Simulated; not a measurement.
# Li3Lu: one candidate of a structure search

Where does this trial cell of Li3Lu go when cell and atoms are let free?

Computed with an electronic-structure code (DFT PBE, scalar-relativistic, plane waves, PAW, unless a step's input says otherwise).

**1. Starting point**

It takes space group P4/mmm (No. 123, tetragonal). Conventional cell: a = 3.920 Å, b = 3.920 Å, c = 4.575 Å, α = 90.00°, β = 90.00°, γ = 90.00°. Li (site symmetry 4/mmm) is surrounded by 2 Lu at 2.29 Å. Around Li (site symmetry 4/mmm) lie 2 Li at 2.29 Å. Lu (site symmetry 4/mmm) has 2 Li at 2.29 Å in its first shell of neighbours.

As a file:

```cif
data_structure
_symmetry_space_group_name_H-M 'P 1'
_symmetry_Int_Tables_number 1
_cell_length_a 3.9199
_cell_length_b 3.9199
_cell_length_c 4.5748
_cell_angle_alpha 90.000
_cell_angle_beta 90.000
_cell_angle_gamma 90.000
_cell_volume 70.29
loop_
_atom_site_label
_atom_site_type_symbol
_atom_site_fract_x
_atom_site_fract_y
_atom_site_fract_z
_atom_site_occupancy
Li1 Li 0.50000 0.50000 0.50000 1
Li2 Li 0.00000 0.00000 0.00000 1
Li3 Li 0.00000 0.00000 0.50000 1
Lu1 Lu 0.50000 0.50000 0.00000 1
```

The cell is invented: random cell by space group and Wyckoff sites (P4/mmm, No. 123). The dimensions are guesses.

**2. Probe: one point on a coarse mesh**

Input file input.yaml:

```yaml
crystal:
  lattice:
    - [3.91988103, 0.0, 0.0]
    - [0.0, 3.91988103, 0.0]
    - [0.0, 0.0, 4.57476685]
  atoms:
    - { symbol: Li, position: [0.5, 0.5, 0.5] }
    - { symbol: Li, position: [0.0, 0.0, 0.0] }
    - { symbol: Li, position: [0.0, 0.0, 0.5] }
    - { symbol: Lu, position: [0.5, 0.5, 0.0] }
basis:
  ecutwfc: 420
kpoints:
  mp_grid: { grid: [4, 4, 4] }
hamiltonian:
  xc: pbe
scf:
  occupations: { method: gaussian, width: 0.1 }
  lower_state_search: "off"
output:
  forces: true
  stress: true
  eigenvalues: true
```

On the command line:

```
> dft run input.yaml --threads 1 --pin off --max-ram 2560MiB --backend cpu --events-out ev --progress --plain --runs-dir out
```

Output, shortened:

```text
Warning: RAYON_NUM_THREADS=1 ignored (pool sized by the plan → 1); use --threads N
[...]
Pseudopotentials: kind: paw
Pseudopotential: Li, paw, valence charge 3, recommended cutoff 420 eV (normal), Li.paw
Pseudopotential: Lu, paw, valence charge 25, recommended cutoff 420 eV (normal), Lu.paw
Functional definition: PBE
[...]
Crystal: 4 atoms, lattice volume = 70.293 Å³
Basis set: ecut = 420 eV, 1351 PW (Γ), exchange–correlation on 54×54×64 points (8 copies of the dense FFT grid, shifted against one another)
Bands: 21, of which v1, the nominal top of the filled ones, is band 17 counted from 1 (16 counted from 0)
Symmetry: 16 space group operations
Space group: P4/mmm (ITA 123), of the structure as read, at distance tolerance 4.1e-5 Å
k-points: 18 of 64
[...]
SCF iter   1: F=—  HF=-15343.152591 eV  |F-HF|=—  |Δ(HF+E_count)|=         —  Δρ=7.52e-3  dr2=9.85e-2  ethr=1.77e-3  ⟨swp⟩=5.4  Hψ=1918  notcnv=0
[...]
SCF iter   8: F=-15343.121602 eV  HF=-15343.121602 eV  |F-HF|=3.89e-8  |Δ(HF+E_count)|=   3.64e-7  Δρ=9.56e-6  dr2=7.13e-8  ethr=2.94e-10  ⟨swp⟩=6.8  Hψ=2628  notcnv=0
[...]
SCF converged after 8 iterations
Free energy (F): -15343.121602 eV
[...]
E sigma→0 (E₀):  -15343.112858 eV
Entropy (-TS):   -0.017488 eV (-4.372 meV/atom)
Fermi energy:    7.367260 eV
[...]
--- Forces (eV/Å), atoms counted from 1 ---
  atom   1  Li     0.00000000    -0.00000000     0.00000000
  atom   2  Li    -0.00000000     0.00000000     0.00000000
  atom   3  Li    -0.00000000     0.00000000     0.00000000
  atom   4  Lu     0.00000000     0.00000000     0.00000000
[...]
--- Stress (GPa, compression-positive) ---
        1.410358       0.000000       0.000000
        0.000000       1.410358       0.000000
        0.000000       0.000000      28.937572
  P = ⅓ Tr σ = 10.5861 GPa (105.861 kbar)
--- Band table (eV; the first three rows and the last of 18) ---
  k-point 0: bands = ["-49.7499", "-40.3576", "-38.9557", "-38.5576", "-20.7703", "-20.2859", "-20.2859", "1.3936", "1.4411", "1.4411", "1.5245", "1.5283", "1.5953", "1.5953", "2.3398", "7.2835", "7.5010", "7.6480", "9.7589", "9.7589", "9.7916"]
[...]
```

It took 4.8 s on 1 thread of Intel Xeon at 2.50GHz (Skylake/Cascade Lake), shared host; peak memory 0.35 GiB.

Read-out: pressure 10.6 GPa, largest force 0.00 eV/Å, gap on this mesh none (metal). A cheap, loose relaxation comes first.

**3. Coarse relaxation**

Changes to input.yaml since step 2:

```diff
@@ -23 +23,6 @@
   eigenvalues: true
+relax:
+  adjacent_minimum: "off"
+  f_tol: 0.04
+  max_steps: 70
+  cell: { stress_tol: 0.4 }
```

On the command line:

```
> dft run input.yaml --threads 1 --pin off --max-ram 2560MiB --backend cpu --events-out ev --progress --plain --runs-dir out
```

Output:

```text
Warning: RAYON_NUM_THREADS=1 ignored (pool sized by the plan → 1); use --threads N
Engine: dft, x86_64-unknown-linux-gnu
Pseudopotentials: kind: paw
Pseudopotential: Li, paw, valence charge 3, recommended cutoff 420 eV (normal), Li.paw
Pseudopotential: Lu, paw, valence charge 25, recommended cutoff 420 eV (normal), Lu.paw
Functional definition: PBE
  parameter kappa = 0.804
  parameter beta = 0.06672455060314922
  exchange = pbe_x(kappa = kappa, mu = beta*pi^2/3)
  correlation = pbe_c(beta = beta)
Crystal: 4 atoms, lattice volume = 70.293 Å³
Basis set: ecut = 420 eV, 1351 PW (Γ), exchange–correlation on 54×54×64 points (8 copies of the dense FFT grid, shifted against one another)
Bands: 21, of which v1, the nominal top of the filled ones, is band 17 counted from 1 (16 counted from 0)
Symmetry: 16 space group operations
Space group: P4/mmm (ITA 123), of the structure as read, at distance tolerance 4.1e-5 Å
k-points: 18 of 64
Non-local potential: Li, projectors of the file, l = 0: 3, l = 1: 2, l = 2: 1
Non-local potential: Lu, projectors of the file, l = 0: 3, l = 1: 2, l = 2: 2, l = 3: 3
PAW form: soft (Blöchl's): semilocal exchange-correlation on the pseudo side does not see the compensation charge
PAW one-centre angular grid: Li, 110 points (default); XC on 64 Gauss nodes
PAW one-centre angular grid: Lu, 590 points (default); XC on 64 Gauss nodes
Initial density: superposition of atomic densities (neutral atoms: chi_scale 0, normalization atom), corrected by the library's trained network
Initial wavefunctions: pseudopotential atomic-orbital guess
Functional: x = pbe(κ = 0.804, μ = 0.2195149727645171), c = pbe(β = 0.06672455060314922)
SCF iter   1: F=—  HF=-15343.152591 eV  |F-HF|=—  |Δ(HF+E_count)|=         —  Δρ=7.52e-3  dr2=9.85e-2  ethr=1.77e-3  ⟨swp⟩=5.4  Hψ=1918  notcnv=0
preconditioner: auto → Kerker (q_TF=auto, 2.417 Å⁻¹)  [metal: Δε(μ)=0.049 eV  Ē_g=5.707 eV  σ=0.100 eV  W_gap=0.26  n_scr=18 (ndim 8)  ℏωp=19.8 eV  f_vac=0.000  D(μ)=3.43/eV (n_scr^D=28)]
SCF iter   2: F=—  HF=-15343.133381 eV  |F-HF|=—  |Δ(HF+E_count)|=   1.92e-2  Δρ=4.59e-3  dr2=4.00e-2  ethr=2.90e-4  ⟨swp⟩=2.5  Hψ=806  notcnv=0
preconditioner: auto → Resta (q_TF=auto, 2.417 Å⁻¹)  ε∞=12.8  [insulator: Δε(μ)=0.099 eV  Ē_g=5.764 eV  σ=0.100 eV  W_gap=0.51  n_scr=18 (ndim 8)  ℏωp=19.8 eV  f_vac=0.000  D(μ)=3.38/eV (n_scr^D=28)  ε∞_Penn≈12.8]
SCF iter   3: F=—  HF=-15343.122975 eV  |F-HF|=—  |Δ(HF+E_count)|=   1.04e-2  Δρ=9.04e-4  dr2=1.07e-3  ethr=1.18e-4  ⟨swp⟩=2.0  Hψ=629  notcnv=0
SCF iter   4: F=—  HF=-15343.121813 eV  |F-HF|=—  |Δ(HF+E_count)|=   1.16e-3  Δρ=9.52e-4  dr2=7.54e-4  ethr=3.14e-6  ⟨swp⟩=3.1  Hψ=886  notcnv=0
SCF iter   5: F=—  HF=-15343.121598 eV  |F-HF|=—  |Δ(HF+E_count)|=   2.15e-4  Δρ=2.30e-4  dr2=7.19e-5  ethr=2.22e-6  ⟨swp⟩=2.9  Hψ=924  notcnv=0
SCF iter   6: F=—  HF=-15343.121603 eV  |F-HF|=—  |Δ(HF+E_count)|=   4.36e-6  Δρ=9.91e-5  dr2=1.17e-5  ethr=2.11e-7  ⟨swp⟩=2.2  Hψ=646  notcnv=0
SCF iter   7: F=—  HF=-15343.121602 eV  |F-HF|=—  |Δ(HF+E_count)|=   5.14e-7  Δρ=3.78e-5  dr2=1.50e-6  ethr=3.44e-8  ⟨swp⟩=2.1  Hψ=688  notcnv=0
SCF iter   8: F=-15343.121602 eV  HF=-15343.121602 eV  |F-HF|=3.89e-8  |Δ(HF+E_count)|=   3.64e-7  Δρ=9.56e-6  dr2=7.13e-8  ethr=2.94e-10  ⟨swp⟩=6.7  Hψ=2606  notcnv=0
SCF 1 converged in 8 iterations: F = -15343.121602 eV  dr2 = 7.13e-8
relax step   1: F+E_penalty+E_count = -15343.12160183 eV  Δ(F+E_penalty+E_count) = +0.000e0 eV  max|allowed force component| = 5.922e-28 eV/Å  Δτ_max = 0.0000 Å  P = +10.586 GPa  Ω = 70.293 Å³  (8 SCF iters, dr2 threshold 1.00e-7 eV, accepted)
Crystal: 4 atoms, lattice volume = 74.215 Å³
Basis set: ecut = 420 eV, 1489 PW (Γ), exchange–correlation on 54×54×64 points (8 copies of the dense FFT grid, shifted against one another)
Initial density: handed on by an earlier stage of this run
Initial wavefunctions: those handed on with the density
iter 1 solved again at ethr=1.27e-5 eV; its pass at ethr=3.10e-3 eV (dr2=4.33e-3 eV) is discarded
SCF iter   1: F=—  HF=-15343.665584 eV  |F-HF|=—  |Δ(HF+E_count)|=         —  Δρ=2.07e-3  dr2=4.23e-3  ethr=1.27e-5  ⟨swp⟩=3.2  Hψ=3065  notcnv=0
preconditioner: auto → Kerker (q_TF=auto, 2.395 Å⁻¹)  [metal: Δε(μ)=0.018 eV  Ē_g=5.842 eV  σ=0.100 eV  W_gap=0.10  n_scr=18 (ndim 8)  ℏωp=19.3 eV  f_vac=0.000  D(μ)=3.50/eV (n_scr^D=28)]
SCF iter   2: F=—  HF=-15343.664896 eV  |F-HF|=—  |Δ(HF+E_count)|=   6.89e-4  Δρ=1.25e-3  dr2=1.76e-3  ethr=1.24e-5  ⟨swp⟩=2.1  Hψ=551  notcnv=0
SCF iter   3: F=—  HF=-15343.665082 eV  |F-HF|=—  |Δ(HF+E_count)|=   1.86e-4  Δρ=6.46e-4  dr2=3.75e-4  ethr=5.17e-6  ⟨swp⟩=2.6  Hψ=742  notcnv=0
SCF iter   4: F=—  HF=-15343.664811 eV  |F-HF|=—  |Δ(HF+E_count)|=   2.71e-4  Δρ=3.41e-4  dr2=8.69e-5  ethr=1.10e-6  ⟨swp⟩=3.1  Hψ=870  notcnv=0
SCF iter   5: F=—  HF=-15343.664830 eV  |F-HF|=—  |Δ(HF+E_count)|=   1.91e-5  Δρ=1.58e-4  dr2=2.47e-5  ethr=2.56e-7  ⟨swp⟩=3.6  Hψ=955  notcnv=0
SCF iter   6: F=—  HF=-15343.664822 eV  |F-HF|=—  |Δ(HF+E_count)|=   8.34e-6  Δρ=5.52e-5  dr2=2.52e-6  ethr=7.27e-8  ⟨swp⟩=3.1  Hψ=835  notcnv=0
SCF iter   7: F=—  HF=-15343.664823 eV  |F-HF|=—  |Δ(HF+E_count)|=   1.19e-6  Δρ=4.19e-5  dr2=1.22e-6  ethr=7.41e-9  ⟨swp⟩=3.3  Hψ=896  notcnv=0
SCF iter   8: F=-15343.664822 eV  HF=-15343.664822 eV  |F-HF|=1.51e-8  |Δ(HF+E_count)|=   3.56e-7  Δρ=3.89e-6  dr2=1.40e-8  ethr=1.18e-9  ⟨swp⟩=7.6  Hψ=2623  notcnv=0
SCF 2 converged in 8 iterations: F = -15343.664822 eV  dr2 = 1.40e-8
relax step   2: F+E_penalty+E_count = -15343.66482247 eV  Δ(F+E_penalty+E_count) = -5.432e-1 eV  max|allowed force component| = 6.119e-29 eV/Å  Δτ_max = 0.0000 Å  P = +7.843 GPa  Ω = 74.215 Å³  energy of the carried Pulay correction = -4.896e-4 eV  (8 SCF iters, dr2 threshold 4.00e-7 eV, accepted)
Crystal: 4 atoms, lattice volume = 78.006 Å³
Basis set: ecut = 420 eV, 1537 PW (Γ), exchange–correlation on 54×54×64 points (8 copies of the dense FFT grid, shifted against one another)
iter 1 solved again at ethr=1.83e-5 eV; its pass at ethr=3.10e-3 eV (dr2=6.21e-3 eV) is discarded
SCF iter   1: F=—  HF=-15344.062159 eV  |F-HF|=—  |Δ(HF+E_count)|=         —  Δρ=1.78e-3  dr2=6.30e-3  ethr=1.83e-5  ⟨swp⟩=3.3  Hψ=3316  notcnv=0
preconditioner: auto → Kerker (q_TF=auto, 2.376 Å⁻¹)  [metal: Δε(μ)=0.074 eV  Ē_g=5.841 eV  σ=0.100 eV  W_gap=0.39  n_scr=18 (ndim 8)  ℏωp=18.8 eV  f_vac=0.000  D(μ)=2.52/eV (n_scr^D=18)]
SCF iter   2: F=—  HF=-15344.060987 eV  |F-HF|=—  |Δ(HF+E_count)|=   1.17e-3  Δρ=9.70e-4  dr2=2.22e-3  ethr=1.83e-5  ⟨swp⟩=2.0  Hψ=538  notcnv=0
SCF iter   3: F=—  HF=-15344.060815 eV  |F-HF|=—  |Δ(HF+E_count)|=   1.71e-4  Δρ=4.19e-4  dr2=2.82e-4  ethr=6.52e-6  ⟨swp⟩=2.2  Hψ=625  notcnv=0
SCF iter   4: F=—  HF=-15344.060535 eV  |F-HF|=—  |Δ(HF+E_count)|=   2.81e-4  Δρ=2.38e-4  dr2=6.75e-5  ethr=8.30e-7  ⟨swp⟩=3.4  Hψ=892  notcnv=0
SCF iter   5: F=—  HF=-15344.060534 eV  |F-HF|=—  |Δ(HF+E_count)|=   4.94e-7  Δρ=9.34e-5  dr2=1.34e-5  ethr=1.98e-7  ⟨swp⟩=2.7  Hψ=795  notcnv=0
SCF iter   6: F=—  HF=-15344.060532 eV  |F-HF|=—  |Δ(HF+E_count)|=   2.31e-6  Δρ=4.10e-5  dr2=2.00e-6  ethr=3.94e-8  ⟨swp⟩=2.2  Hψ=620  notcnv=0
SCF iter   7: F=-15344.060532 eV  HF=-15344.060532 eV  |F-HF|=5.86e-8  |Δ(HF+E_count)|=   2.17e-7  Δρ=1.13e-5  dr2=1.43e-7  ethr=1.18e-9  ⟨swp⟩=9.9  Hψ=2487  notcnv=0
SCF 3 converged in 7 iterations: F = -15344.060532 eV  dr2 = 1.43e-7
relax step   3: F+E_penalty+E_count = -15344.06053193 eV  Δ(F+E_penalty+E_count) = -3.957e-1 eV  max|allowed force component| = 9.269e-30 eV/Å  Δτ_max = 0.0000 Å  P = +5.712 GPa  Ω = 78.006 Å³  energy of the carried Pulay correction = -9.417e-4 eV  (7 SCF iters, dr2 threshold 4.00e-7 eV, accepted)
[... 13 lines left out ...]
relax step   4: F+E_penalty+E_count = -15344.33242223 eV  Δ(F+E_penalty+E_count) = -2.719e-1 eV  max|allowed force component| = 9.114e-30 eV/Å  Δτ_max = 0.0000 Å  P = +3.874 GPa  Ω = 82.487 Å³  energy of the carried Pulay correction = -1.444e-3 eV  (8 SCF iters, dr2 threshold 4.00e-7 eV, accepted)
[... 13 lines left out ...]
relax step   5: F+E_penalty+E_count = -15344.51366177 eV  Δ(F+E_penalty+E_count) = -1.812e-1 eV  max|allowed force component| = 9.664e-30 eV/Å  Δτ_max = 0.0000 Å  P = +2.114 GPa  Ω = 87.913 Å³  energy of the carried Pulay correction = -2.011e-3 eV  (8 SCF iters, dr2 threshold 4.00e-7 eV, accepted)
[... 13 lines left out ...]
relax step   6: F+E_penalty+E_count = -15344.59647022 eV  Δ(F+E_penalty+E_count) = -8.281e-2 eV  max|allowed force component| = 1.045e-29 eV/Å  Δτ_max = 0.0000 Å  P = +0.688 GPa  Ω = 92.931 Å³  energy of the carried Pulay correction = -2.507e-3 eV  (8 SCF iters, dr2 threshold 4.00e-7 eV, accepted)
[... 12 lines left out ...]
relax step   7: F+E_penalty+E_count = -15344.60673320 eV  Δ(F+E_penalty+E_count) = -1.026e-2 eV  max|allowed force component| = 1.834e-29 eV/Å  Δτ_max = 0.0000 Å  P = +0.042 GPa  Ω = 95.458 Å³  energy of the carried Pulay correction = -2.746e-3 eV  (7 SCF iters, dr2 threshold 4.00e-7 eV, accepted)
[... 12 lines left out ...]
relax step   8: F+E_penalty+E_count = -15344.63181167 eV  Δ(F+E_penalty+E_count) = -2.508e-2 eV  max|allowed force component| = 1.005e-29 eV/Å  Δτ_max = 0.0000 Å  P = +0.428 GPa  Ω = 95.458 Å³  stress off target by 1.08e0 GPa  SCF on the basis re-selected at this cell (its energy is not comparable with the rows above)  (7 SCF iters)
[... 13 lines left out ...]
relax step   9: F+E_penalty+E_count = -15344.63681055 eV  Δ(F+E_penalty+E_count) = -4.999e-3 eV  max|allowed force component| = 9.297e-30 eV/Å  Δτ_max = 0.0000 Å  P = +0.121 GPa  Ω = 97.135 Å³  energy of the carried Pulay correction = -1.529e-4 eV  (7 SCF iters, dr2 threshold 4.00e-7 eV, accepted)
iter 1 solved again at ethr=1.35e-8 eV; its pass at ethr=3.10e-3 eV (dr2=4.60e-6 eV) is discarded
SCF iter   1: F=—  HF=-15344.636956 eV  |F-HF|=—  |Δ(HF+E_count)|=         —  Δρ=6.80e-5  dr2=1.50e-7  ethr=1.35e-8  ⟨swp⟩=3.9  Hψ=3051  notcnv=0
preconditioner: auto → Kerker (q_TF=auto, 2.290 Å⁻¹)  [metal: Δε(μ)=0.067 eV  Ē_g=5.832 eV  σ=0.100 eV  W_gap=0.33  n_scr=20 (ndim 8)  ℏωp=16.8 eV  f_vac=0.000  D(μ)=3.59/eV (n_scr^D=28)]
SCF iter   2: F=—  HF=-15344.636963 eV  |F-HF|=—  |Δ(HF+E_count)|=   6.45e-6  Δρ=3.52e-5  dr2=9.40e-8  ethr=4.41e-10  ⟨swp⟩=2.3  Hψ=744  notcnv=0
SCF iter   3: F=—  HF=-15344.636966 eV  |F-HF|=—  |Δ(HF+E_count)|=   2.84e-6  Δρ=2.62e-5  dr2=2.68e-8  ethr=2.77e-10  ⟨swp⟩=2.0  Hψ=671  notcnv=0
SCF iter   4: F=-15344.636970 eV  HF=-15344.636970 eV  |F-HF|=1.47e-8  |Δ(HF+E_count)|=   3.97e-6  Δρ=2.00e-6  dr2=1.86e-9  ethr=7.53e-12  ⟨swp⟩=4.4  Hψ=1987  notcnv=0
SCF 10 converged in 4 iterations: F = -15344.636970 eV  dr2 = 1.86e-9
relax step  10: F+E_penalty+E_count = -15344.63696963 eV  Δ(F+E_penalty+E_count) = -1.591e-4 eV  max|allowed force component| = 1.800e-29 eV/Å  Δτ_max = 0.0000 Å  P = +0.122 GPa  Ω = 97.135 Å³  stress off target by 2.87e-1 GPa  SCF on the basis re-selected at this cell (its energy is not comparable with the rows above)  (4 SCF iters)
basis re-selected at this cell: Δ(F+E_penalty+E_count) = -1.591e-4 eV, ΔP = +0.000 GPa vs the last step (what re-selecting the basis moved, of the pressure what is left beyond the Pulay correction that the steps carried, after the strain that the cell walked since its last selection, with what the two solves' SCF thresholds leave and, on support functions, any second-order correction that the steps lacked; it is no measure of the basis error at this ecutwfc). This SCF's stress stands 2.87e-1 GPa from its target on what of the cell is left free (relax.cell.stress_tol is 4.00e-1 GPa) and its largest allowed force component is 1.80e-29 eV/Å (relax.f_tol is 4.00e-2 eV/Å): within both
SCF converged after 4 iterations
Free energy (F): -15344.636970 eV
Harris-Foulkes:  -15344.636970 eV  (|F-HF|=1.47e-8)
Internal energy: -15344.619019 eV  (E = F + TS)
E sigma→0 (E₀):  -15344.627994 eV
Entropy (-TS):   -0.017951 eV (-4.488 meV/atom)
Fermi energy:    4.599396 eV
--- Per-component energies (eV) ---
  E_band       = -498.320771
  E_kinetic    = 477.421562
  E_local      = -9298.467587  (includes V_loc(G=0)·N_el)
  E_nonlocal   = 478.399496
  E_hartree    = 3911.869156
  E_xc         = -245.908739
  E_vxc        = -293.828936  (∫ρ·V_xc dr)
  E_paw        = -7437.593225  (= ΣΔE_a)
  E_vpaw       = 314.415113  (= ΣTr[D̂ρ^β])
  E_aug_tail   = 0.000091  (compensation charges beyond the density's cutoff)
  E_ewald      = -3230.339773
  E_smearing   = -0.017951  (= −TS)
  E_closure    = 0.000000  (closes the sum)
  Σ components = -15344.636970   (vs F -15344.636970, Δ=0.00e0)
--- Forces (eV/Å), atoms counted from 1 ---
  atom   1  Li     0.00000000     0.00000000     0.00000000
  atom   2  Li     0.00000000     0.00000000     0.00000000
  atom   3  Li     0.00000000     0.00000000     0.00000000
  atom   4  Lu     0.00000000     0.00000000     0.00000000
  max |Σ_I F_I| component: 2.90e-29 eV/Å
--- Stress (GPa, compression-positive) ---
        0.039410       0.000000       0.000000
        0.000000       0.039410       0.000000
        0.000000       0.000000       0.286787
  P = ⅓ Tr σ = 0.1219 GPa (1.219 kbar)
--- Band table (eV; the first three rows and the last of 18) ---
  k-point 0: bands = ["-52.7092", "-42.3496", "-41.8911", "-41.7126", "-23.4142", "-23.2972", "-23.2972", "-1.4461", "-1.4306", "-1.4306", "-1.4109", "-1.4063", "-1.3919", "-1.3919", "0.1917", "3.9234", "4.0835", "4.8175", "7.0366", "7.0366", "7.5160"]
  k-point 1: bands = ["-52.7092", "-42.3496", "-41.8910", "-41.7127", "-23.4138", "-23.2972", "-23.2972", "-1.4457", "-1.4304", "-1.4304", "-1.4109", "-1.4064", "-1.3918", "-1.3918", "0.3739", "2.7963", "4.8442", "4.8827", "6.6518", "6.6518", "7.5197"]
  k-point 2: bands = ["-52.7092", "-42.3496", "-41.8910", "-41.7127", "-23.4134", "-23.2972", "-23.2972", "-1.4453", "-1.4301", "-1.4301", "-1.4109", "-1.4065", "-1.3918", "-1.3918", "0.6407", "2.1328", "4.8717", "5.0985", "6.4415", "6.4415", "7.5235"]
  k-point 17: bands = ["-52.7075", "-42.3491", "-41.8910", "-41.7125", "-23.4060", "-23.3376", "-23.3376", "-1.4370", "-1.4344", "-1.4344", "-1.4188", "-1.3946", "-1.3920", "-1.3920", "4.0759", "4.0759", "4.0855", "4.5980", "5.1549", "5.1549", "6.6280"]
--- Relaxed structure (8 steps of the walk, 8 accepted, 2 SCFs on fresh bases) ---
  F+E_penalty+E_count = -15344.63696963 eV   max|allowed force component| = 1.800e-29 eV/Å   (the final SCF, on the basis selected at the relaxed cell)
  cell:  # Å, volume = 97.1352 Å³
    - [4.066896886248236, 3.6585173719123922e-34, 0.0]
    - [3.6585173719123922e-34, 4.066896886248236, 0.0]
    - [0.0, 0.0, 5.872868094990923]
  atoms:
    - { symbol: Li, position: [0.5, 0.5, 0.49999999999999994] }
    - { symbol: Li, position: [-3.418633243410981e-37, 2.009196730776629e-37, 0.0] }
    - { symbol: Li, position: [2.9388250688971595e-37, -1.829268665333946e-37, 0.49999999999999994] }
    - { symbol: Lu, position: [0.5, 0.5, 0.0] }
```

Run time: 51 s. Hardware: 1 thread of Intel Xeon at 2.50GHz (Skylake/Cascade Lake), shared host; peak memory 0.4 GiB.

Relaxation path:

| step | energy from step 1 (eV/cell) | largest force component (eV/Å) | pressure (GPa) | volume (Å³) |
| --- | --- | --- | --- | --- |
| 1 | 0.0000 | 0.0000 | 10.59 | 70.29 |
| 2 | -0.5432 | 0.0000 | 7.84 | 74.22 |
| 3 | -0.9389 | 0.0000 | 5.71 | 78.01 |
| 4 | -1.2108 | 0.0000 | 3.87 | 82.49 |
| 5 | -1.3921 | 0.0000 | 2.11 | 87.91 |
| 6 | -1.4749 | 0.0000 | 0.69 | 92.93 |
| 7 | -1.4851 | 0.0000 | 0.04 | 95.46 |
| 8 | -1.5102 | 0.0000 | 0.43 | 95.46 |
| 9 | -1.5152 | 0.0000 | 0.12 | 97.14 |
| 10 | -1.5154 | 0.0000 | 0.12 | 97.14 |

Step 1 is the start. Steps 8, 10 each repeat the geometry before them on a plane-wave basis chosen anew, so the energy can jump there without any move.

|  | before | after | change |
| --- | --- | --- | --- |
| a (Å) | 3.920 | 4.067 | +3.8 % |
| b (Å) | 3.920 | 4.067 | +3.8 % |
| c (Å) | 4.575 | 5.873 | +28.4 % |
| volume (Å³/atom) | 17.57 | 24.28 | +38.2 % |
| shortest distance (Å) | 2.287 | 2.876 | +25.7 % |
| space group (0.01 Å) | P4/mmm | P4/mmm | same |

The run keeps the 16 symmetry operations of the start, so it could not have lowered the symmetry.

[end of part 1 of 2]
